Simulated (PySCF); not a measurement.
# C₂H₉BS: core binding energies at several levels of theory, part 2 of 2

PySCF 2.14.0. Atoms count from 0. The steps go on from the part before.

## Step 7: X-ray photoelectron lines: HF, X2C

The job: settings as JSON, then the geometry in Å.

```
{"job": {"kind": "xps", "xc": "HF"}, "charge": 0, "multiplicity": 1}
B     -0.351571     1.680528     0.373767
S     -0.118713    -0.176617     0.887762
C      1.504490    -0.597025     0.236672
C     -1.172543    -1.077656    -0.257695
H     -0.129975     1.714742    -0.828795
H      0.471737     2.253751     1.070067
H     -1.506775     1.908490     0.696160
H      1.567074    -0.296955    -0.818865
H      1.694571    -1.672022     0.359126
H      2.233913    -0.021338     0.821159
H     -0.975613    -0.739311    -1.284940
H     -1.005875    -2.158592    -0.154308
H     -2.208256    -0.834323     0.013020
```

Level: delta-SCF UKS HF, pcX-2 on the ionised atom, pcseg-1 elsewhere, spin-free X2C.

Standard output:

```text
ground state, core basis on atom 0 (B), 136 functions
  cycle   1  E = -504.05483339  |g| = 4.12e-01
  cycle   2  E = -504.11343442  |g| = 1.73e-01
  cycle   3  E = -504.12178871  |g| = 4.46e-02
  cycle   4  E = -504.12271379  |g| = 6.26e-03
  cycle   5  E = -504.12273738  |g| = 2.00e-03
  cycle   6  E = -504.12273987  |g| = 6.22e-04
  cycle   7  E = -504.12274013  |g| = 1.18e-04
  E(ground) = -504.12274013 Eh
hole in B 1s of atom 0
  cycle   1  E = -496.58544820  |g| = 1.16e+00
  cycle   2  E = -496.89052851  |g| = 5.09e-01
  cycle   3  E = -497.00388392  |g| = 9.34e-02
  cycle   4  E = -497.00857235  |g| = 1.96e-02
  cycle   5  E = -497.00903827  |g| = 1.28e-02
  cycle   6  E = -497.00945617  |g| = 7.57e-03
  cycle   7  E = -497.00968183  |g| = 2.52e-03
  cycle   8  E = -497.00970498  |g| = 1.09e-03
  cycle   9  E = -497.00970882  |g| = 6.81e-04
  cycle  10  E = -497.00971105  |g| = 3.60e-04
  E(ion) = -497.00971105 Eh   <S^2> = 0.7944   hole on atom = 1.000   binding energy = 193.555 eV
ground state, core basis on atom 1 (S), 147 functions
  cycle   1  E = -504.27175883  |g| = 9.99e-02
  cycle   2  E = -504.27204301  |g| = 9.97e-03
  cycle   3  E = -504.27206204  |g| = 3.02e-03
  cycle   4  E = -504.27206502  |g| = 1.03e-03
  cycle   5  E = -504.27206570  |g| = 2.63e-04
  E(ground) = -504.27206570 Eh
hole in S 1s of atom 1
  cycle   1  E = -411.97257768  |g| = 5.05e+00
  cycle   2  E = -412.97718223  |g| = 1.17e+00
  cycle   3  E = -413.14376657  |g| = 1.62e-01
  cycle   4  E = -413.15327735  |g| = 3.49e-02
  cycle   5  E = -413.15385926  |g| = 6.71e-03
  cycle   6  E = -413.15392223  |g| = 3.23e-03
  cycle   7  E = -413.15393753  |g| = 1.58e-03
  cycle   8  E = -413.15394377  |g| = 7.64e-04
  cycle   9  E = -413.15394561  |g| = 2.48e-04
  E(ion) = -413.15394561 Eh   <S^2> = 0.7545   hole on atom = 1.000   binding energy = 2479.450 eV
hole in S 2p of atom 1
  cycle   1  E = -497.58106428  |g| = 1.50e+00
  cycle   2  E = -497.92314385  |g| = 5.87e-01
  cycle   3  E = -498.00425538  |g| = 4.62e-02
  cycle   4  E = -498.00569217  |g| = 1.74e-02
  cycle   5  E = -498.00592282  |g| = 5.33e-03
  cycle   6  E = -498.00596608  |g| = 2.39e-03
  cycle   7  E = -498.00597447  |g| = 1.03e-03
  cycle   8  E = -498.00597695  |g| = 5.12e-04
  cycle   9  E = -498.00597773  |g| = 1.89e-04
  E(ion) = -498.00597773 Eh   <S^2> = 0.7577   hole on atom = 1.001   binding energy = 170.509 eV
  2p3/2 = 170.132 eV   2p1/2 = 171.317 eV
ground state, core basis on atom 2 (C), 136 functions
  cycle   1  E = -504.12999872  |g| = 2.48e-02
  cycle   2  E = -504.13007778  |g| = 4.66e-03
  cycle   3  E = -504.13008609  |g| = 1.90e-03
  cycle   4  E = -504.13008768  |g| = 6.45e-04
  cycle   5  E = -504.13008800  |g| = 1.20e-04
  E(ground) = -504.13008800 Eh
hole in C 1s of atom 2
  cycle   1  E = -492.84244661  |g| = 1.49e+00
  cycle   2  E = -493.17345561  |g| = 8.15e-01
  cycle   3  E = -493.39734230  |g| = 1.14e-01
  cycle   4  E = -493.40337202  |g| = 2.40e-02
  cycle   5  E = -493.40407821  |g| = 1.53e-02
  cycle   6  E = -493.40459552  |g| = 8.24e-03
  cycle   7  E = -493.40479625  |g| = 3.13e-03
  cycle   8  E = -493.40482436  |g| = 1.25e-03
  cycle   9  E = -493.40482869  |g| = 6.46e-04
  cycle  10  E = -493.40483009  |g| = 3.42e-04
  E(ion) = -493.40483009 Eh   <S^2> = 0.7964   hole on atom = 1.000   binding energy = 291.849 eV
```

Run time: 11 s. Hardware: 1 thread of Arm Neoverse V1, shared host; peak memory 0.47 GiB.

Binding energies by hole, beside the orbital energy of the ground state; the difference holds orbital relaxation and, for a density functional, its self-interaction error:

| hole | stands for | environment | ΔSCF (eV; 2p as the shell's mean) | −ε (eV) | ⟨S²⟩ |
| --- | --- | --- | --- | --- | --- |
| B1s on B0 | B0 | boron bonded to S, 3 H | 193.56 | 205.1 | 0.794 |
| S1s on S1 | S1 | sulfur bonded to 2 C, B | 2479.45 | 2511.6 | 0.755 |
| S2p on S1 | S1 | sulfur bonded to 2 C, B | 170.53 | 182.1 | 0.758 |
| C1s on C2 | C2, C3 | methyl carbon bonded to S | 291.85 | 307.2 | 0.796 |

Each hole run stands for the others of its class of like atoms.

With the spin-orbit splitting: S1 2p3/2 170.13, 2p1/2 171.32 eV. The table gives each 2p level as the mean over the whole 2p shell (two parts 2p3/2, one part 2p1/2), which differs a little from the single hole in the log.

## Step 8: Core holes by ΔSCF: SCAN, X2C

Settings changed since step 7:

```diff
@@ -1,2 +1,2 @@
-{"job": {"kind": "xps", "xc": "HF"}, "charge": 0, "multiplicity": 1}
+{"job": {"kind": "xps", "basis": "pcX-1"}, "charge": 0, "multiplicity": 1}
 B     -0.351571     1.680528     0.373767
```

With the program's defaults for keys left out, this is: delta-SCF UKS SCAN, pcX-1 on the ionised atom, pcseg-1 elsewhere, spin-free X2C.

Standard output:

```text
ground state, core basis on atom 0 (B), 115 functions
  cycle   1  E = -505.50845738  |g| = 4.49e-01
  cycle   2  E = -505.48160445  |g| = 5.34e-01
  cycle   3  E = -505.57571380  |g| = 5.81e-02
  cycle   4  E = -505.57646293  |g| = 1.92e-02
  cycle   5  E = -505.57653368  |g| = 8.91e-03
  cycle   6  E = -505.57655277  |g| = 4.12e-03
  cycle   7  E = -505.57655551  |g| = 8.20e-04
  cycle   8  E = -505.57655671  |g| = 2.28e-04
  E(ground) = -505.59666922 Eh
hole in B 1s of atom 0
  cycle   1  E = -498.03731351  |g| = 1.17e+00
  cycle   2  E = -497.36520007  |g| = 1.49e+00
  cycle   3  E = -498.40292783  |g| = 2.99e-01
  cycle   4  E = -498.44713669  |g| = 1.35e-01
  cycle   5  E = -498.45752666  |g| = 2.59e-02
  cycle   6  E = -498.45784208  |g| = 8.69e-03
  cycle   7  E = -498.45789396  |g| = 4.45e-03
  cycle   8  E = -498.45790963  |g| = 1.95e-03
  cycle   9  E = -498.45791182  |g| = 1.33e-03
  cycle  10  E = -498.45791308  |g| = 2.34e-04
  E(ion) = -498.47910780 Eh   <S^2> = 0.7751   hole on atom = 1.000   binding energy = 193.679 eV
ground state, core basis on atom 1 (S), 127 functions
  cycle   1  E = -505.72440647  |g| = 2.61e-01
  cycle   2  E = -505.72445270  |g| = 3.08e-02
  cycle   3  E = -505.72431697  |g| = 3.61e-02
  cycle   4  E = -505.72467575  |g| = 4.46e-03
  cycle   5  E = -505.72467991  |g| = 1.45e-03
  cycle   6  E = -505.72467940  |g| = 1.23e-04
  E(ground) = -505.72658143 Eh
hole in S 1s of atom 1
  cycle   1  E = -413.43190956  |g| = 5.08e+00
  cycle   2  E = -413.35063724  |g| = 2.33e+00
  cycle   3  E = -413.88585299  |g| = 1.16e+00
  cycle   4  E = -414.60849071  |g| = 2.60e-01
  cycle   5  E = -414.63717405  |g| = 8.62e-02
  cycle   6  E = -414.64105182  |g| = 3.16e-02
  cycle   7  E = -414.64153179  |g| = 8.10e-03
  cycle   8  E = -414.64156415  |g| = 3.08e-03
  cycle   9  E = -414.64157041  |g| = 7.08e-04
  cycle  10  E = -414.64156912  |g| = 2.10e-04
  E(ion) = -414.63733505 Eh   <S^2> = 0.7517   hole on atom = 1.000   binding energy = 2478.665 eV
hole in S 2p of atom 1
  cycle   1  E = -498.99012319  |g| = 1.52e+00
  cycle   2  E = -498.64016652  |g| = 1.45e+00
  cycle   3  E = -499.34695833  |g| = 3.59e-01
  cycle   4  E = -499.42375816  |g| = 8.05e-02
  cycle   5  E = -499.42676299  |g| = 3.31e-02
  cycle   6  E = -499.42737375  |g| = 9.75e-03
  cycle   7  E = -499.42742717  |g| = 3.61e-03
  cycle   8  E = -499.42743381  |g| = 1.27e-03
  cycle   9  E = -499.42743593  |g| = 4.20e-04
  E(ion) = -499.43726213 Eh   <S^2> = 0.7530   hole on atom = 1.001   binding energy = 171.141 eV
  2p3/2 = 170.931 eV   2p1/2 = 172.179 eV
ground state, core basis on atom 2 (C), 115 functions
  cycle   1  E = -505.57639996  |g| = 5.78e-02
  cycle   2  E = -505.57547601  |g| = 8.04e-02
  cycle   3  E = -505.57718526  |g| = 5.88e-03
  cycle   4  E = -505.57719254  |g| = 3.29e-03
  cycle   5  E = -505.57719217  |g| = 7.49e-04
  cycle   6  E = -505.57719328  |g| = 1.16e-04
  E(ground) = -505.59589644 Eh
hole in C 1s of atom 2
  cycle   1  E = -494.28414416  |g| = 1.50e+00
  cycle   2  E = -492.95967350  |g| = 2.07e+00
  cycle   3  E = -494.70662052  |g| = 4.84e-01
  cycle   4  E = -494.80595091  |g| = 2.58e-01
  cycle   5  E = -494.84898983  |g| = 7.16e-02
  cycle   6  E = -494.85155008  |g| = 1.78e-02
  cycle   7  E = -494.85175694  |g| = 5.17e-03
  cycle   8  E = -494.85177988  |g| = 2.53e-03
  cycle   9  E = -494.85178627  |g| = 1.34e-03
  cycle  10  E = -494.85178903  |g| = 7.04e-04
  cycle  11  E = -494.85178883  |g| = 1.82e-04
  E(ion) = -494.87109442 Eh   <S^2> = 0.7742   hole on atom = 1.000   binding energy = 291.837 eV
```

Wall time 17 s (1 thread of Arm Neoverse V1, shared host); peak memory 0.45 GiB.

Binding energies by hole, beside the orbital energy of the ground state; the difference holds orbital relaxation and, for a density functional, its self-interaction error:

| hole | stands for | environment | ΔSCF (eV; 2p as the shell's mean) | −ε (eV) | ⟨S²⟩ |
| --- | --- | --- | --- | --- | --- |
| B1s on B0 | B0 | boron bonded to S, 3 H | 193.68 | 178.2 | 0.775 |
| S1s on S1 | S1 | sulfur bonded to 2 C, B | 2478.66 | 2416.4 | 0.752 |
| S2p on S1 | S1 | sulfur bonded to 2 C, B | 171.35 | 159.6 | 0.753 |
| C1s on C2 | C2, C3 | methyl carbon bonded to S | 291.84 | 274.9 | 0.774 |

Each hole run stands for the others of its class of like atoms.

With the spin-orbit splitting: S1 2p3/2 170.93, 2p1/2 172.18 eV. The table gives each 2p level as the mean over the whole 2p shell (two parts 2p3/2, one part 2p1/2), which differs a little from the single hole in the log.

## Step 9: Core-electron binding energies: SCAN, X2C

Settings changed since step 8:

```diff
@@ -1,2 +1,2 @@
-{"job": {"kind": "xps", "basis": "pcX-1"}, "charge": 0, "multiplicity": 1}
+{"job": {"kind": "xps", "basis": "def2-TZVP"}, "charge": 0, "multiplicity": 1}
 B     -0.351571     1.680528     0.373767
```

Level: delta-SCF UKS SCAN, def2-TZVP on the ionised atom, pcseg-1 elsewhere, spin-free X2C.

Standard output:

```text
ground state, core basis on atom 0 (B), 122 functions
  cycle   1  E = -505.51892284  |g| = 4.56e-01
  cycle   2  E = -505.48771357  |g| = 5.51e-01
  cycle   3  E = -505.58834696  |g| = 5.43e-02
  cycle   4  E = -505.58909538  |g| = 1.92e-02
  cycle   5  E = -505.58919889  |g| = 7.44e-03
  cycle   6  E = -505.58921294  |g| = 2.49e-03
  cycle   7  E = -505.58921570  |g| = 6.15e-04
  cycle   8  E = -505.58921636  |g| = 2.32e-04
  E(ground) = -505.60921373 Eh
hole in B 1s of atom 0
  cycle   1  E = -498.04576875  |g| = 1.15e+00
  cycle   2  E = -497.42257081  |g| = 1.36e+00
  cycle   3  E = -498.37859403  |g| = 3.45e-01
  cycle   4  E = -498.44551093  |g| = 1.25e-01
  cycle   5  E = -498.45437784  |g| = 2.75e-02
  cycle   6  E = -498.45479624  |g| = 7.87e-03
  cycle   7  E = -498.45484612  |g| = 3.99e-03
  cycle   8  E = -498.45486361  |g| = 2.02e-03
  cycle   9  E = -498.45486832  |g| = 1.41e-03
  cycle  10  E = -498.45487137  |g| = 1.93e-04
  E(ion) = -498.47665181 Eh   <S^2> = 0.7723   hole on atom = 1.000   binding energy = 194.087 eV
ground state, core basis on atom 1 (S), 124 functions
  cycle   1  E = -505.62160757  |g| = 4.16e-02
  cycle   2  E = -505.62138855  |g| = 4.61e-02
  cycle   3  E = -505.62196032  |g| = 9.38e-03
  cycle   4  E = -505.62198331  |g| = 2.36e-03
  cycle   5  E = -505.62198429  |g| = 7.76e-04
  cycle   6  E = -505.62198525  |g| = 2.24e-04
  E(ground) = -505.62676646 Eh
hole in S 1s of atom 1
  cycle   1  E = -413.31254996  |g| = 3.45e+00
  cycle   2  E = -412.49829315  |g| = 2.29e+00
  cycle   3  E = -413.44367015  |g| = 1.22e+00
  cycle   4  E = -414.37314918  |g| = 1.79e-01
  cycle   5  E = -414.38402417  |g| = 8.84e-02
  cycle   6  E = -414.38886246  |g| = 1.99e-02
  cycle   7  E = -414.38908056  |g| = 5.65e-03
  cycle   8  E = -414.38909708  |g| = 2.05e-03
  cycle   9  E = -414.38909960  |g| = 9.21e-04
  cycle  10  E = -414.38910018  |g| = 3.15e-04
  E(ion) = -414.38925369 Eh   <S^2> = 0.7518   hole on atom = 1.000   binding energy = 2482.699 eV
hole in S 2p of atom 1
  cycle   1  E = -498.88558502  |g| = 1.47e+00
  cycle   2  E = -498.07311952  |g| = 1.68e+00
  cycle   3  E = -499.17417779  |g| = 4.60e-01
  cycle   4  E = -499.30841371  |g| = 1.19e-01
  cycle   5  E = -499.31450787  |g| = 6.72e-02
  cycle   6  E = -499.31705032  |g| = 9.64e-03
  cycle   7  E = -499.31709760  |g| = 5.58e-03
  cycle   8  E = -499.31711621  |g| = 1.45e-03
  cycle   9  E = -499.31711822  |g| = 5.90e-04
  cycle  10  E = -499.31711824  |g| = 2.34e-04
  E(ion) = -499.33004368 Eh   <S^2> = 0.7533   hole on atom = 1.001   binding energy = 171.343 eV
  2p3/2 = 171.127 eV   2p1/2 = 172.354 eV
ground state, core basis on atom 2 (C), 122 functions
  cycle   1  E = -505.59601378  |g| = 3.31e-02
  cycle   2  E = -505.59573598  |g| = 4.49e-02
  cycle   3  E = -505.59626782  |g| = 3.97e-03
  cycle   4  E = -505.59627424  |g| = 1.72e-03
  cycle   5  E = -505.59627386  |g| = 3.85e-04
  E(ground) = -505.61551739 Eh
hole in C 1s of atom 2
  cycle   1  E = -494.30167764  |g| = 1.47e+00
  cycle   2  E = -492.96650047  |g| = 1.96e+00
  cycle   3  E = -494.68308247  |g| = 5.24e-01
  cycle   4  E = -494.81810031  |g| = 2.40e-01
  cycle   5  E = -494.85367546  |g| = 7.62e-02
  cycle   6  E = -494.85654758  |g| = 1.87e-02
  cycle   7  E = -494.85677066  |g| = 5.09e-03
  cycle   8  E = -494.85679551  |g| = 2.90e-03
  cycle   9  E = -494.85680366  |g| = 1.37e-03
  cycle  10  E = -494.85680665  |g| = 8.47e-04
  cycle  11  E = -494.85680617  |g| = 1.98e-04
  E(ion) = -494.87618341 Eh   <S^2> = 0.7730   hole on atom = 1.000   binding energy = 292.232 eV
```

It took 20 s on 1 thread of Arm Neoverse V1, shared host; peak memory 0.45 GiB.

The holes in one table. −ε is the ground-state orbital energy:

| hole | stands for | environment | ΔSCF (eV; 2p as the shell's mean) | −ε (eV) | ⟨S²⟩ |
| --- | --- | --- | --- | --- | --- |
| B1s on B0 | B0 | boron bonded to S, 3 H | 194.09 | 178.3 | 0.772 |
| S1s on S1 | S1 | sulfur bonded to 2 C, B | 2482.70 | 2417.6 | 0.752 |
| S2p on S1 | S1 | sulfur bonded to 2 C, B | 171.54 | 159.7 | 0.753 |
| C1s on C2 | C2, C3 | methyl carbon bonded to S | 292.23 | 275.0 | 0.773 |

Each hole run stands for the others of its class of like atoms.

With the spin-orbit splitting: S1 2p3/2 171.13, 2p1/2 172.35 eV. The table gives each 2p level as the mean over the whole 2p shell (two parts 2p3/2, one part 2p1/2), which differs a little from the single hole in the log.

## Step 10: Core holes by ΔSCF: SCAN, non-relativistic

Settings changed since step 9:

```diff
@@ -1,2 +1,2 @@
-{"job": {"kind": "xps", "basis": "def2-TZVP"}, "charge": 0, "multiplicity": 1}
+{"job": {"kind": "xps", "x2c": false}, "charge": 0, "multiplicity": 1}
 B     -0.351571     1.680528     0.373767
```

Method: delta-SCF UKS SCAN, pcX-2 on the ionised atom, pcseg-1 elsewhere, non-relativistic.

Standard output:

```text
ground state, core basis on atom 0 (B), 136 functions
  cycle   1  E = -504.50910947  |g| = 4.62e-01
  cycle   2  E = -504.47798956  |g| = 5.56e-01
  cycle   3  E = -504.57959811  |g| = 6.26e-02
  cycle   4  E = -504.58041664  |g| = 2.06e-02
  cycle   5  E = -504.58048385  |g| = 9.96e-03
  cycle   6  E = -504.58050658  |g| = 5.02e-03
  cycle   7  E = -504.58051142  |g| = 8.18e-04
  cycle   8  E = -504.58051197  |g| = 2.65e-04
  E(ground) = -504.60106256 Eh
hole in B 1s of atom 0
  cycle   1  E = -497.04032554  |g| = 1.17e+00
  cycle   2  E = -496.34195032  |g| = 1.52e+00
  cycle   3  E = -497.41021610  |g| = 2.97e-01
  cycle   4  E = -497.45223455  |g| = 1.36e-01
  cycle   5  E = -497.46282538  |g| = 2.56e-02
  cycle   6  E = -497.46314710  |g| = 8.65e-03
  cycle   7  E = -497.46320093  |g| = 4.33e-03
  cycle   8  E = -497.46321528  |g| = 2.02e-03
  cycle   9  E = -497.46321894  |g| = 1.45e-03
  cycle  10  E = -497.46322196  |g| = 2.66e-04
  E(ion) = -497.48467709 Eh   <S^2> = 0.7763   hole on atom = 1.000   binding energy = 193.647 eV
ground state, core basis on atom 1 (S), 147 functions
  cycle   1  E = -504.62400131  |g| = 4.47e-02
  cycle   2  E = -504.62380309  |g| = 4.46e-02
  cycle   3  E = -504.62422947  |g| = 1.14e-02
  cycle   4  E = -504.62426737  |g| = 1.98e-03
  cycle   5  E = -504.62426954  |g| = 4.83e-04
  E(ground) = -504.62946839 Eh
hole in S 1s of atom 1
  cycle   1  E = -412.62688678  |g| = 5.04e+00
  cycle   2  E = -411.91910703  |g| = 2.60e+00
  cycle   3  E = -412.46795167  |g| = 1.49e+00
  cycle   4  E = -413.79213625  |g| = 2.75e-01
  cycle   5  E = -413.82271106  |g| = 1.02e-01
  cycle   6  E = -413.82841517  |g| = 3.35e-02
  cycle   7  E = -413.82890905  |g| = 1.17e-02
  cycle   8  E = -413.82896668  |g| = 4.39e-03
  cycle   9  E = -413.82897699  |g| = 1.42e-03
  cycle  10  E = -413.82897741  |g| = 3.48e-04
  E(ion) = -413.82649968 Eh   <S^2> = 0.7519   hole on atom = 1.000   binding energy = 2470.875 eV
hole in S 2p of atom 1
  cycle   1  E = -497.89457604  |g| = 1.53e+00
  cycle   2  E = -497.13553763  |g| = 1.73e+00
  cycle   3  E = -498.20241542  |g| = 4.50e-01
  cycle   4  E = -498.32503170  |g| = 1.24e-01
  cycle   5  E = -498.33093362  |g| = 6.91e-02
  cycle   6  E = -498.33340367  |g| = 1.33e-02
  cycle   7  E = -498.33348898  |g| = 6.36e-03
  cycle   8  E = -498.33351205  |g| = 1.64e-03
  cycle   9  E = -498.33351479  |g| = 6.51e-04
  cycle  10  E = -498.33351496  |g| = 2.52e-04
  E(ion) = -498.34601899 Eh   <S^2> = 0.7534   hole on atom = 1.001   binding energy = 170.981 eV
  2p3/2 = 170.759 eV   2p1/2 = 171.992 eV
ground state, core basis on atom 2 (C), 136 functions
  cycle   1  E = -504.58828717  |g| = 4.74e-02
  cycle   2  E = -504.58804638  |g| = 4.20e-02
  cycle   3  E = -504.58844586  |g| = 1.50e-02
  cycle   4  E = -504.58850380  |g| = 2.41e-03
  cycle   5  E = -504.58850500  |g| = 4.48e-04
  E(ground) = -504.60765488 Eh
hole in C 1s of atom 2
  cycle   1  E = -493.29601684  |g| = 1.50e+00
  cycle   2  E = -491.90921962  |g| = 2.12e+00
  cycle   3  E = -493.72439332  |g| = 4.77e-01
  cycle   4  E = -493.81663293  |g| = 2.71e-01
  cycle   5  E = -493.86424549  |g| = 7.22e-02
  cycle   6  E = -493.86668787  |g| = 1.94e-02
  cycle   7  E = -493.86692005  |g| = 6.59e-03
  cycle   8  E = -493.86695456  |g| = 2.68e-03
  cycle   9  E = -493.86696052  |g| = 1.60e-03
  cycle  10  E = -493.86696347  |g| = 7.62e-04
  cycle  11  E = -493.86696300  |g| = 2.67e-04
  E(ion) = -493.88662455 Eh   <S^2> = 0.7750   hole on atom = 1.000   binding energy = 291.734 eV
```

Run time: 20 s. Hardware: 1 thread of Arm Neoverse V1, shared host; peak memory 0.48 GiB.

Binding energies by hole, beside the orbital energy of the ground state; the difference holds orbital relaxation and, for a density functional, its self-interaction error:

| hole | stands for | environment | ΔSCF (eV; 2p as the shell's mean) | −ε (eV) | ⟨S²⟩ |
| --- | --- | --- | --- | --- | --- |
| B1s on B0 | B0 | boron bonded to S, 3 H | 193.65 | 178.2 | 0.776 |
| S1s on S1 | S1 | sulfur bonded to 2 C, B | 2470.87 | 2409.0 | 0.752 |
| S2p on S1 | S1 | sulfur bonded to 2 C, B | 171.17 | 159.5 | 0.753 |
| C1s on C2 | C2, C3 | methyl carbon bonded to S | 291.73 | 275.0 | 0.775 |

Each hole run stands for the others of its class of like atoms.

With the spin-orbit splitting: S1 2p3/2 170.76, 2p1/2 171.99 eV. The table gives each 2p level as the mean over the whole 2p shell (two parts 2p3/2, one part 2p1/2), which differs a little from the single hole in the log.

## Step 11: Outcome

This closing draws on all 2 parts.

| quantity | value |
| --- | --- |
| point group | Cs |
| rotational constants (main isotopes) | 6.07, 5.64, 3.66 GHz |
| B1s binding energies, SCAN/pcX-2 | B0 193.69 eV |
| S1s binding energies, SCAN/pcX-2 | S1 2478.60 eV |
| S2p binding energies, SCAN/pcX-2 | S1 171.14 eV |
| C1s binding energies, SCAN/pcX-2 | C2 291.83 eV |
| B1s binding energies, B3LYP/pcX-2 | B0 193.95 eV |
| S1s binding energies, B3LYP/pcX-2 | S1 2476.49 eV |
| S2p binding energies, B3LYP/pcX-2 | S1 170.82 eV |
| C1s binding energies, B3LYP/pcX-2 | C2 291.93 eV |
| B1s binding energies, PBE0/pcX-2 | B0 193.26 eV |
| S1s binding energies, PBE0/pcX-2 | S1 2475.92 eV |
| S2p binding energies, PBE0/pcX-2 | S1 170.68 eV |
| C1s binding energies, PBE0/pcX-2 | C2 291.40 eV |
| B1s binding energies, PBE/pcX-2 | B0 192.94 eV |
| S1s binding energies, PBE/pcX-2 | S1 2474.54 eV |
| S2p binding energies, PBE/pcX-2 | S1 170.24 eV |
| C1s binding energies, PBE/pcX-2 | C2 290.95 eV |
| B1s binding energies, HF/pcX-2 | B0 193.56 eV |
| S1s binding energies, HF/pcX-2 | S1 2479.45 eV |
| S2p binding energies, HF/pcX-2 | S1 170.53 eV |
| C1s binding energies, HF/pcX-2 | C2 291.85 eV |
| B1s binding energies, SCAN/pcX-1 | B0 193.68 eV |
| S1s binding energies, SCAN/pcX-1 | S1 2478.66 eV |
| S2p binding energies, SCAN/pcX-1 | S1 171.35 eV |
| C1s binding energies, SCAN/pcX-1 | C2 291.84 eV |
| B1s binding energies, SCAN/def2-TZVP | B0 194.09 eV |
| S1s binding energies, SCAN/def2-TZVP | S1 2482.70 eV |
| S2p binding energies, SCAN/def2-TZVP | S1 171.54 eV |
| C1s binding energies, SCAN/def2-TZVP | C2 292.23 eV |
| B1s binding energies, SCAN/pcX-2, non-relativistic | B0 193.65 eV |
| S1s binding energies, SCAN/pcX-2, non-relativistic | S1 2470.87 eV |
| S2p binding energies, SCAN/pcX-2, non-relativistic | S1 171.17 eV |
| C1s binding energies, SCAN/pcX-2, non-relativistic | C2 291.73 eV |

In words: Relaxing lowered the energy by 0.152 eV in 7 steps; the close pair that moved most is C3–H12, from 1.145 to 1.098 Å. No frequency check was run at this level, so the end point may be a saddle.
